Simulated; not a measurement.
**GeH₉OSi₂ radical (built from SMILES [GeH3].[SiH3]O[SiH3]): search for a transition state**

Wanted: the transition state of a hydrogen abstraction (form H1–Ge5 and break H1–Si2). The guess is relaxed with those distances held, a saddle search follows, and vibrations and two downhill relaxations check it.

Method: PBE0-D4, def2-SVP first, then def2-TZVP; program: unnamed code, Gaussian basis.

152 further runs of the same task are left out: 152 set aside as unsound or not needed.

## Step 1: The system as given

The guess: 13 atoms, charge 0, spin multiplicity 2.

Atoms are counted from 1 here; the program's logs count them from 0.

Bond lengths: H1–Ge5 1.712 Å, Si2–O3 1.620 Å, Si2–H6 1.455 Å, Si2–H7 1.455 Å, O3–Si4 1.618 Å, Si4–H8 1.461 Å, Si4–H9 1.463 Å, Si4–H10 1.463 Å, Ge5–H11 1.509 Å, Ge5–H12 1.506 Å, Ge5–H13 1.502 Å. Angles: O3–Si2–H6 106.5°, O3–Si2–H7 106.7°, H6–Si2–H7 116.0°, Si2–O3–Si4 158.2°, O3–Si4–H8 104.0°, O3–Si4–H9 107.1°, O3–Si4–H10 107.9°, H8–Si4–H9 112.7°, H8–Si4–H10 112.7°, H9–Si4–H10 111.8°, H1–Ge5–H11 116.7°, H1–Ge5–H12 112.9°, H1–Ge5–H13 113.6°, H11–Ge5–H12 103.8°, H11–Ge5–H13 104.2°, H12–Ge5–H13 104.2°.

Coordinates:

```xyz
13
charge 0, multiplicity 2
H    -0.23280   -0.10240   -1.40290
Si    0.80140   -1.65420   -0.67690
O     0.75710   -1.11110    0.84830
Si    0.41780   -0.11900    2.08080
Ge   -1.05600    1.39170   -1.54610
H     0.11540   -2.93740   -0.67940
H     2.20220   -1.67940   -1.07050
H     1.25690   -0.60880    3.17140
H    -1.01100   -0.25610    2.36190
H     0.76380    1.24180    1.67030
H    -2.05750    1.50890   -2.66840
H    -0.12560    2.55380   -1.77110
H    -1.83160    1.77210   -0.31740
```

Distances that are to change: H1–Ge5 1.71 Å, H1–Si2 2.00 Å.

## Step 2: Constrained relaxation of the guess

hold/in.yaml

```yaml
crystal:
  periodic: [false, false, false]
  atoms:
    - {symbol: H, position_ang: [-0.232800, -0.102400, -1.402900]}
    - {symbol: Si, position_ang: [0.801400, -1.654200, -0.676900]}
    - {symbol: O, position_ang: [0.757100, -1.111100, 0.848300]}
    - {symbol: Si, position_ang: [0.417800, -0.119000, 2.080800]}
    - {symbol: Ge, position_ang: [-1.056000, 1.391700, -1.546100]}
    - {symbol: H, position_ang: [0.115400, -2.937400, -0.679400]}
    - {symbol: H, position_ang: [2.202200, -1.679400, -1.070500]}
    - {symbol: H, position_ang: [1.256900, -0.608800, 3.171400]}
    - {symbol: H, position_ang: [-1.011000, -0.256100, 2.361900]}
    - {symbol: H, position_ang: [0.763800, 1.241800, 1.670300]}
    - {symbol: H, position_ang: [-2.057500, 1.508900, -2.668400]}
    - {symbol: H, position_ang: [-0.125600, 2.553800, -1.771100]}
    - {symbol: H, position_ang: [-1.831600, 1.772100, -0.317400]}
basis:
  gaussian: {orbitals: def2-SVP}
magnetization: {spin_polarized: true, initial_magnetization: 1}
hamiltonian: {xc: pbe0, dispersion: d4}
relax: {f_tol: 0.04, max_steps: 150, escape_saddle: false, constraints: [{distance: [0, 4]}, {distance: [0, 1]}]}
```

Started as:

```bash
$ dft run in.yaml --threads 4 --pin off --events-out ev --progress --plain --max-ram 66560MiB --backend cpu
```

The runs that follow: A starting Hessian; Saddle search in the small basis; Saddle search in triple zeta; Vibrations at the point found; Relaxing after a step of 0.30 Å one way along the mode; Relaxing after a step of 0.30 Å the other way along the mode.

**Question.** What will these runs give? Wanted: imaginary mode; barrier from the start side; barrier from the end side; energy of the step; pairs that change; zero-point energy at the saddle.

The runs gave:

| quantity | value |
| --- | --- |
| imaginary mode | 610i cm⁻¹ |
| barrier from the start side | 0.458 eV |
| barrier from the end side | 0.158 eV |
| energy of the step | +0.300 eV |
| pairs that change | H1–Ge5 formed, H1–Si2 broken |
| zero-point energy at the saddle | 1.956 eV |

**Reading.** One imaginary mode, 610i cm⁻¹, makes this a first-order saddle. Going downhill both ways gives the intended start and end. At PBE0-D4/def2-TZVP the electronic barrier is 0.458 eV, about 18 kT at 298 K, and the step runs 0.300 eV uphill. A step off the saddle overshot and began above it in energy, so the link to its end is likely but not proven. Lower complexes than these ends may exist.

Run times: 160 of the runs behind this (inputs of 4 to 13 atoms) needed 0.3 s to 4.8 min of wall time each (median 3.6 s), on 4 threads of AMD EPYC 7R13, plus one NVIDIA H100 GPU for 18 of the runs. For example: PBE0-D4/def2-TZVPP (7 runs, 4 to 13 atoms), 0.47 to 12 s each on 4 threads; PBE0-D4/def2-SVP (5 runs, 13 atoms), 2.9 s to 2.5 min each on 4 threads; PBE0-D4/def2-TZVP relaxation (4 runs, 4 to 9 atoms), 1.9 to 13 s each on 4 threads; PBE0-D4/def2-TZVP vibrational analysis (7 runs, 4 to 13 atoms), 9 s to 4.8 min each on 4 threads, plus one NVIDIA H100 GPU for 3 of the runs; PBE0-D4/def2-TZVP (2 runs, 13 atoms), 62 to 74 s each on one NVIDIA H100 GPU, with 4 threads. Each time covers all that its run computed. The hosts and some GPUs were shared with other jobs. The program was a development build.
